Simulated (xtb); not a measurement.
# C3H10AlAs (SMILES C=CC[AsH2+][AlH3-]): levels of theory compared

Aim: a comparison of 3 runs (GFN2-xTB, GFN0-xTB, GFN1-xTB) of C3H10AlAs. 

The results are computed with xtb 6.7.1.

7 further runs of the same task are left out: 7 set aside as unsound or not needed.

### Step 1. The structure to begin with

The species is C3H10AlAs (15 atoms), meant as a singlet with charge 0. SMILES: `C=CC[AsH2+][AlH3-]`. The As4–Al5 distance was set to 2.989 Å, away from the relaxed value.

Bond lengths: C1–C2 1.322 Å, C2–C3 1.487 Å, C3–As4 1.977 Å, C1–H6 1.079 Å, C1–H7 1.076 Å, C2–H8 1.085 Å, C3–H9 1.100 Å, C3–H10 1.095 Å, As4–H11 1.495 Å, As4–H12 1.504 Å, Al5–H13 1.571 Å, Al5–H14 1.579 Å, Al5–H15 1.561 Å. Some angles: C1–C2–C3 124.3°, C2–C3–As4 112.6°, C1–C2–H8 120.2°, C3–C2–H8 115.5°, C2–C1–H6 121.6°, C2–C1–H7 122.0°, C2–C3–H9 111.2°, C2–C3–H10 111.1°, As4–C3–H9 105.4°, As4–C3–H10 108.1°.

### Step 2. Energy and forces at GFN2-xTB (run 1)

xcontrol

```
$chrg 0
$spin 0
$end
```

coord

```
$coord
     -3.135416578444      3.231169001179      3.740200747917  c
     -2.797571341883      1.601960520094      1.875740261577  c
     -0.318760892428      1.081284280976      0.659077890760  c
      0.976532982435     -2.334187819412      1.439005656915  as
      3.233056837577     -2.435044392409     -3.737878274510  al
     -1.593494547056      4.338378434858      4.483165471075  h
     -4.959550309284      3.537625886809      4.586930332578  h
     -4.379839026033      0.513799525751      1.156189245104  h
     -0.466726447986      1.157478038321     -1.413819387126  h
      1.105393406874      2.459423749143      1.253982572053  h
     -1.518585803475     -3.647887626729      1.277698634917  h
      0.740921929217     -2.134349281732      4.264486363933  h
      4.365116169796      0.308100947359     -3.650459543985  h
      0.478875497241     -2.762061498276     -4.839739783257  h
      5.032680820581     -4.770972649581     -3.667410387322  h
$end
```

On the command line:

```console
$ xtb coord --grad --gfn 2 --input xcontrol -P 1 | tee xtb.out
```

The program printed:

```text
* xtb version 6.7.1
[...]
          :  # basis functions                  42          :
[...]
          :  # electrons                        30          :
[...]
          :  Hamiltonian                  GFN2-xTB          :
[...]
          :  net charge                          0          :
          :  unpaired electrons                  0          :
[...]
   *** convergence criteria satisfied after 14 iterations ***
[...]
         ::                     SUMMARY                     ::
         :::::::::::::::::::::::::::::::::::::::::::::::::::::
         :: total energy             -14.915088293881 Eh    ::
         :: gradient norm              0.014326700941 Eh/a0 ::
         :: HOMO-LUMO gap              4.754924238266 eV    ::
         ::.................................................::
         :: SCC energy               -15.103402134945 Eh    ::
         :: -> isotropic ES            0.027790607465 Eh    ::
         :: -> anisotropic ES          0.008438568429 Eh    ::
         :: -> anisotropic XC          0.002316438880 Eh    ::
         :: -> dispersion             -0.010400345857 Eh    ::
         :: repulsion energy           0.188313841064 Eh    ::
         :: add. restraining           0.000000000000 Eh    ::
         :: total charge               0.000000000000 e     ::
         :::::::::::::::::::::::::::::::::::::::::::::::::::::
[...]
        15        2.0000           -0.3980530             -10.8316 (HOMO)
        16                         -0.2233128              -6.0766 (LUMO)
[...]
     #   Z          covCN         q      C6AA      α(0)
     1   6 c        2.837    -0.096    30.411     9.037
     2   6 c        2.944    -0.022    28.556     8.764
     3   6 c        3.748    -0.084    22.166     6.715
     4  33 as       3.438     0.082   211.804    26.669
     5  13 al       3.140     0.409    92.485    19.597
     6   1 h        0.926     0.040     2.451     2.448
     7   1 h        0.926     0.041     2.430     2.438
     8   1 h        0.925     0.041     2.431     2.438
     9   1 h        0.925     0.067     2.115     2.274
    10   1 h        0.925     0.054     2.265     2.353
    11   1 h        0.972    -0.013     3.283     2.832
    12   1 h        0.971     0.005     2.964     2.691
    13   1 h        0.876    -0.180     9.461     4.816
    14   1 h        0.873    -0.182     9.591     4.849
[...]
          | TOTAL ENERGY              -14.915088293881 Eh   |
          | GRADIENT NORM               0.014326700941 Eh/α |
          | HOMO-LUMO GAP               4.754924238266 eV   |
           -------------------------------------------------
[...]
```

Standard error:

```text
normal termination of xtb
```

It took 0.056 s on 1 thread of Intel Xeon Platinum 8259CL at 2.50GHz (Skylake/Cascade Lake), shared host.

### Step 3. Energy and gradient at GFN0-xTB (run 2)

in.coord

```
$coord angs
    -1.6591910     1.7098610     1.9792290  C
    -1.4804110     0.8477210     0.9925990  C
    -0.1686810     0.5721910     0.3487690  C
     0.5167590    -1.2351990     0.7614890  As
     1.7108600    -1.2885700    -1.9780000  Al
    -0.8432410     2.2957710     2.3723890  H
    -2.6244810     1.8720310     2.4272990  H
    -2.3177110     0.2718910     0.6118290  H
    -0.2469810     0.6125110    -0.7481610  H
     0.5849490     1.3014710     0.6635790  H
    -0.8036010    -1.9303790     0.6761290  H
     0.3920790    -1.1294490     2.2566690  H
     2.3099200     0.1630400    -1.9317400  H
     0.2534100    -1.4616200    -2.5610800  H
     2.6631800    -2.5246900    -1.9407100  H
$end
```

On the command line:

```console
$ xtb --grad --gfn 0 -c 0 --json -- in.coord > xtb.out
```

The program printed:

```text
* xtb version 6.7.1
[...]
          :  # basis functions                  52          :
[...]
          :  # electrons                        30          :
[...]
 Zeroth order Hamiltonian       ...        0 min,  0.001 sec ( 10.151%)
[...]
         ::                     SUMMARY                     ::
         :::::::::::::::::::::::::::::::::::::::::::::::::::::
         :: total energy             -15.790917259198 Eh    ::
         :: gradient norm              0.032274770427 Eh/a0 ::
         :: HOMO-LUMO gap              4.329035282875 eV    ::
         ::.................................................::
         :: H0 energy                -15.947237041588 Eh    ::
         :: repulsion energy           0.196474174757 Eh    ::
         :: electrostat energy        -0.035779383291 Eh    ::
         :: -> Gsolv                   0.000000000000 Eh    ::
         ::    -> Gsasa                0.000000000000 Eh    ::
         ::    -> Gshift               0.000000000000 Eh    ::
         :: dispersion energy         -0.004375009076 Eh    ::
         :: short-range corr.          0.000000000000 Eh    ::
         :: add. restraining           0.000000000000 Eh    ::
         :: total charge               0.000000000000 e     ::
         :::::::::::::::::::::::::::::::::::::::::::::::::::::
[...]
        15        2.0000           -0.4210664             -11.4578 (HOMO)
        16                         -0.2619773              -7.1288 (LUMO)
[...]
     #   Z          covCN         q      C6AA      α(0)
     1   6 C        2.837    -0.362    40.513    10.398
     2   6 C        2.944    -0.060    31.070     9.113
     3   6 C        3.748    -0.159    26.446     7.422
     4  33 As       3.438    -0.078   239.109    28.094
     5  13 Al       3.140     0.255   141.115    23.132
     6   1 H        0.926     0.145     1.423     1.865
     7   1 H        0.926     0.141     1.456     1.887
     8   1 H        0.925     0.086     1.916     2.164
     9   1 H        0.925     0.066     2.128     2.281
    10   1 H        0.925     0.084     1.943     2.180
    11   1 H        0.972     0.033     2.540     2.491
    12   1 H        0.971     0.042     2.410     2.426
    13   1 H        0.876    -0.064     4.473     3.311
    14   1 H        0.873    -0.063     4.449     3.303
[...]
          | TOTAL ENERGY              -15.790917259198 Eh   |
          | GRADIENT NORM               0.032274770427 Eh/α |
          | HOMO-LUMO GAP               4.329035282875 eV   |
           -------------------------------------------------
[...]
```

Standard error:

```text
normal termination of xtb
```

It took 0.047 s on 1 thread of Intel Xeon Platinum 8259CL at 2.50GHz (Skylake/Cascade Lake), shared host.

### Step 4. Energy and forces at GFN1-xTB (run 3)

struc.xyz

```xyz
15
start
C     -1.65919     1.70986     1.97923
C     -1.48041     0.84772     0.99260
C     -0.16868     0.57219     0.34877
As     0.51676    -1.23520     0.76149
Al     1.71086    -1.28857    -1.97800
H     -0.84324     2.29577     2.37239
H     -2.62448     1.87203     2.42730
H     -2.31771     0.27189     0.61183
H     -0.24698     0.61251    -0.74816
H      0.58495     1.30147     0.66358
H     -0.80360    -1.93038     0.67613
H      0.39208    -1.12945     2.25667
H      2.30992     0.16304    -1.93174
H      0.25341    -1.46162    -2.56108
H      2.66318    -2.52469    -1.94071
```

On the command line:

```console
$ xtb --gfn1 --grad --json -u 0 -- struc.xyz > xtb.out 2> xtb.err
```

The program printed:

```text
* xtb version 6.7.1
[...]
          :  # basis functions                  52          :
[...]
          :  # electrons                        30          :
[...]
          :  Hamiltonian                  GFN1-xTB          :
[...]
          :  net charge                          0          :
          :  unpaired electrons                  0          :
[...]
   *** convergence criteria satisfied after 11 iterations ***
[...]
         ::                     SUMMARY                     ::
         :::::::::::::::::::::::::::::::::::::::::::::::::::::
         :: total energy             -15.341591741869 Eh    ::
         :: gradient norm              0.016547328514 Eh/a0 ::
         :: HOMO-LUMO gap              4.764981792426 eV    ::
         ::.................................................::
         :: SCC energy               -15.514800066518 Eh    ::
         :: -> electrostatic           0.012955513631 Eh    ::
         :: repulsion energy           0.179087526606 Eh    ::
         :: dispersion energy         -0.005879201957 Eh    ::
         :: halogen bond corr.         0.000000000000 Eh    ::
         :: add. restraining           0.000000000000 Eh    ::
         :: total charge              -0.000000000000 e     ::
         :::::::::::::::::::::::::::::::::::::::::::::::::::::
[...]
        15        2.0000           -0.4293791             -11.6840 (HOMO)
        16                         -0.2542693              -6.9190 (LUMO)
[...]
     #   Z sym  total        # sym  WBO       # sym  WBO       # sym  WBO
 ---------------------------------------------------------------------------
     1   6 C    3.993 --     2 C    1.947     6 H    0.978     7 H    0.978
     2   6 C    3.993 --     1 C    1.947     3 C    1.050     8 H    0.971
     3   6 C    3.995 --     2 C    1.050    10 H    0.969     4 As   0.949
                             9 H    0.946
     4  33 As   3.201 --    11 H    0.961    12 H    0.951     3 C    0.949
                             5 Al   0.239
     5  13 Al   2.944 --    15 H    0.873    13 H    0.868    14 H    0.857
                             4 As   0.239
     6   1 H    1.003 --     1 C    0.978
     7   1 H    1.006 --     1 C    0.978
     8   1 H    1.004 --     2 C    0.971
     9   1 H    1.005 --     3 C    0.946
    10   1 H    1.000 --     3 C    0.969
[...]
          | TOTAL ENERGY              -15.341591741869 Eh   |
          | GRADIENT NORM               0.016547328514 Eh/α |
          | HOMO-LUMO GAP               4.764981792426 eV   |
           -------------------------------------------------
[...]
```

Standard error:

```text
normal termination of xtb
```

Run time: 0.06 s. Hardware: 1 thread of Intel Xeon Platinum 8259CL at 2.50GHz (Skylake/Cascade Lake), shared host.

### Step 5. Overview of the runs

```tsv
run	level	energy (Eh)	dipole moment (D)	HOMO energy (eV)	LUMO energy (eV)	wall time
1	GFN2-xTB	-14.915088	2.49	-10.83	-6.08	0.056 s
2	GFN0-xTB	-15.790917	2.88	-11.46	-7.13	0.047 s
3	GFN1-xTB	-15.341592	2.64	-11.68	-6.92	0.06 s
```

### Step 6. Outcome

| quantity | value |
| --- | --- |
| run 3: total energy | -15.34159 Eh |
| run 3: dipole moment | 2.64 D |
| run 3: HOMO energy | -11.68 eV |
| run 3: LUMO energy | -6.92 eV |
| run 3: HOMO–LUMO gap | 4.76 eV |
| run 3: dispersion energy | -15.44 kJ/mol |
| run 3: largest force on an atom | 0.356 eV/Å |

**Reading.** The dipole moment (its size) runs from 2.49 D (GFN2-xTB) to 2.88 D (GFN0-xTB). The HOMO–LUMO gap runs from 4.33 eV (GFN0-xTB) to 4.76 eV (GFN1-xTB). Force-field and semi-empirical energies have zeros of their own, so their totals don't compare. All runs together took 0.16 s, the longest 0.06 s.
